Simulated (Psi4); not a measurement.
**UCAM-B3LYP/def2-SVPD run of C2H2FSi (SMILES C#C[SiH]F)**

Aim: the vertical electron affinity of C2H2FSi at UCAM-B3LYP/def2-SVPD, from 2 runs. 

The calculation is run with Psi4 1.11.

## (1) The structure to begin with

C2H2FSi: 6 atoms, total charge 0, spin state doublet. SMILES: `C#C[SiH]F`. Geometry: relaxed at PBE0-D4/def2-TZVP.

Bond lengths: C1–C2 1.209 Å, C2–Si3 1.806 Å, Si3–F4 1.599 Å, C1–H5 1.066 Å, Si3–H6 1.485 Å. Angles: C1–C2–Si3 173.2°, C2–Si3–F4 109.8°, C2–C1–H5 179.1°, C2–Si3–H6 111.2°, F4–Si3–H6 108.3°.

## (2) Energy and gradient at UCAM-B3LYP/def2-SVPD

calc.in

```
memory 2.2 GB

molecule geom {
  0 2
  C      0.118100    -0.680000    -1.605700
  C      0.120400    -0.213700    -0.490100
  Si     0.338300     0.466700     1.168800
  F     -0.478000    -0.412300     2.226800
  H      0.100300    -1.089200    -2.590300
  H     -0.157100     1.864400     1.244300
  symmetry c1
  no_reorient
  no_com
}

set reference uks
set puream true
set e_convergence 1e-09
set d_convergence 1e-08
set scf_type pk
set dft_radial_points 99
set dft_spherical_points 590
set maxiter 100

energy_value, wavefunction = gradient("cam-b3lyp/def2-SVPD", return_wfn=True)
oeprop(wavefunction, "DIPOLE", "MULLIKEN_CHARGES", "LOWDIN_CHARGES")
print_variables()
```

Launch:

```
$ psi4 calc.in calc.out -n 1
```

calc.out:

```text
[...]
  Running in c1 symmetry.
[...]
  Nuclear repulsion =  130.576000701221858
[...]
  Multiplicity = 2
[...]
  Nalpha       = 19
  Nbeta        = 18
[...]
    Number of basis functions: 103
[...]
   @UKS iter   1:  -466.20214974103675   -6.16420e-01   5.91125e-03 DIIS/ADIIS
[...]
   @UKS iter  16:  -466.41105891186396   -3.11502e-11   7.36050e-09 DIIS
[...]
   @S^2 Observed:                7.552286057E-01
[...]
    Orbital Energies [Eh]
    ---------------------
    Alpha Occupied:
       1A    -66.259599     2A    -24.774735     3A    -10.293739
       4A    -10.269433     5A     -5.420166     6A     -3.785074
       7A     -3.783363     8A     -3.780016     9A     -1.263743
      10A     -0.843611    11A     -0.674127    12A     -0.618439
      13A     -0.555242    14A     -0.538835    15A     -0.528910
      16A     -0.452037    17A     -0.389670    18A     -0.376904
      19A     -0.282583
    Alpha Virtual:
      20A      0.005533    21A      0.035481    22A      0.051175
      23A      0.076939    24A      0.082489    25A      0.096854
[...]
  @UKS Final Energy:  -466.41105891186396
   => Energetics <=
    Nuclear Repulsion Energy =            130.5760007012218580
    One-Electron Energy =                -902.5318300837129755
    Two-Electron Energy =                 337.5587121258744219
    DFT Exchange-Correlation Energy =     -32.0139416552471801
    Empirical Dispersion Energy =           0.0000000000000000
    VV10 Nonlocal Energy =                  0.0000000000000000
    Total Energy =                       -466.4110589118639609
  UHF NO Occupations:
  HONO-2 :   17  A 1.9996686
  HONO-1 :   18  A 1.9978910
[...]
  -Total Gradient:
     Atom            X                  Y                   Z
    ------   -----------------  -----------------  -----------------
       1        0.000117854238     0.001392167531     0.003856034264
       2        0.000256267802    -0.001449818117    -0.005051626034
       3       -0.015064965616    -0.016400173111     0.013541337996
       4        0.014045090783     0.014492135719    -0.017500599432
       5        0.000175294166     0.002388258157     0.005659602005
       6        0.000510374615    -0.000421450356    -0.000514902517
[...]
 Multipole Moments:
 ------------------------------------------------------------------------------------
     Multipole            Electronic (a.u.)      Nuclear  (a.u.)        Total (a.u.)
 ------------------------------------------------------------------------------------
 L = 1.  Multiply by 2.5417464519 to convert [e a0] to [Debye]
 Dipole X            :         -3.1702923            3.4173807            0.2470885
 Dipole Y            :          3.5043850           -3.3332879            0.1710971
 Dipole Z            :        -43.1265579           42.4878463           -0.6387116
 Magnitude           :                                                    0.7058891
[...]
  Mulliken Charges: (a.u.)
   Center  Symbol    Alpha    Beta     Spin     Total
       1     C     3.37585  3.20337  0.17249 -0.57922
       2     C     2.50998  2.58670 -0.07671  0.90332
       3    SI     7.20851  6.38914  0.81937  0.40235
       4     F     4.81364  4.78754  0.02610 -0.60118
       5     H     0.58861  0.59160 -0.00300 -0.18021
       6     H     0.50341  0.44165  0.06176  0.05495
   Total alpha = 19.00000, Total beta = 18.00000, Total charge =  0.00000
  Lowdin Charges: (a.u.)
   Center  Symbol    Alpha    Beta     Spin     Total
[...]
```

Wall time 38 s (1 thread of AMD EPYC 9R45 (Zen 5), shared host); peak memory 0.98 GiB.

## (3) The singlet anion

c2h2fsi.in

```
memory 2200 MB

molecule {
  -1 1
  C      0.118100    -0.680000    -1.605700
  C      0.120400    -0.213700    -0.490100
  Si     0.338300     0.466700     1.168800
  F     -0.478000    -0.412300     2.226800
  H      0.100300    -1.089200    -2.590300
  H     -0.157100     1.864400     1.244300
  symmetry c1
  no_reorient
  no_com
}

set puream true
set e_convergence 1e-09
set d_convergence 1e-08
set scf_type pk
set dft_radial_points 99
set dft_spherical_points 590

e, wfn = gradient("cam-b3lyp/def2-SVPD", return_wfn=True)
oeprop(wfn, "QUADRUPOLE", "MULLIKEN_CHARGES", "DIPOLE")
```

Launch:

```
$ psi4 c2h2fsi.in c2h2fsi.out -n 1
```

c2h2fsi.out, shortened:

```text
[...]
  Running in c1 symmetry.
[...]
  Nuclear repulsion =  130.576000701221858
[...]
  Multiplicity = 1
[...]
  Nalpha       = 19
  Nbeta        = 19
[...]
    Number of basis functions: 103
[...]
   @RKS iter   1:  -466.15943863280711   -5.73709e-01   6.78026e-03 ADIIS/DIIS
[...]
   @RKS iter  14:  -466.44746950439060   -1.50067e-11   9.33531e-09 DIIS
[...]
  @RKS Final Energy:  -466.44746950439060
   => Energetics <=
    Nuclear Repulsion Energy =            130.5760007012218580
    One-Electron Energy =                -910.9136186864055844
    Two-Electron Energy =                 346.0525155965490853
    DFT Exchange-Correlation Energy =     -32.1623671157560196
    Empirical Dispersion Energy =           0.0000000000000000
    VV10 Nonlocal Energy =                  0.0000000000000000
    Total Energy =                       -466.4474695043905967
[...]
  -Total Gradient:
     Atom            X                  Y                   Z
    ------   -----------------  -----------------  -----------------
       1       -0.000589092720     0.012595312012     0.028112725393
       2        0.023421872579    -0.012742916233    -0.012647592833
       3       -0.089831901348    -0.029317506647     0.008379818935
       4        0.047131175105     0.031073218093    -0.034422247108
       5       -0.001611094221     0.001921344356     0.003320436337
       6        0.021518868120    -0.003527786919     0.007246164393
[...]
 Multipole Moments:
 ------------------------------------------------------------------------------------
     Multipole            Electronic (a.u.)      Nuclear  (a.u.)        Total (a.u.)
 ------------------------------------------------------------------------------------
 L = 1.  Multiply by 2.5417464519 to convert [e a0] to [Debye]
 Dipole X            :         -4.3206612            3.4173807           -0.9032804
 Dipole Y            :          2.9628937           -3.3332879           -0.3703942
 Dipole Z            :        -44.3609325           42.4878463           -1.8730862
 Magnitude           :                                                    2.1122404
 L = 2.  Multiply by 1.3450342976 to convert [e a0^2] to [Debye ang]
 Quadrupole XX       :        -44.5574582           13.7986501          -30.7588080
 Quadrupole XY       :        -11.6357079           10.5193937           -1.1163142
[...]
  Mulliken Charges: (a.u.)
   Center  Symbol    Alpha    Beta     Spin     Total
[...]
```

It took 23 s on 1 thread of AMD EPYC 9R45 (Zen 5), shared host; peak memory 0.98 GiB.

## (4) Results

At UCAM-B3LYP/def2-SVPD:

| quantity | value |
| --- | --- |
| doublet C2H2FSi: total energy | -466.41106 Eh |
| doublet C2H2FSi: dipole moment | 1.79 D |
| doublet C2H2FSi: HOMO energy (highest over α and β) | -7.69 eV |
| doublet C2H2FSi: LUMO energy (lowest over α and β) | -1.87 eV |
| doublet C2H2FSi: ⟨S²⟩ | 0.755 |
| doublet C2H2FSi: largest force on an atom | 1.374 eV/Å |
| singlet anion: total energy | -466.44747 Eh |
| singlet anion: HOMO energy | -0.19 eV |
| singlet anion: LUMO energy | 5.14 eV |
| singlet anion: HOMO–LUMO gap (to an unbound level, set by the basis) | 5.32 eV |
| singlet anion: largest force on an atom | 4.878 eV/Å |
| vertical electron affinity (to the singlet anion) | 0.991 eV |

At fixed nuclei the extra electron is bound by 0.99 eV (22.8 kcal/mol). The largest force (doublet C2H2FSi) is 1.37 eV/Å: the shape isn't a stationary point for this species at this level. With no_com the log's rotational constants are taken about the origin, not the centre of mass, so they aren't the molecule's. Mulliken charges (doublet C2H2FSi) run from -0.60 on F4 to +0.90 on C2; in a basis this large or diffuse they mean little.
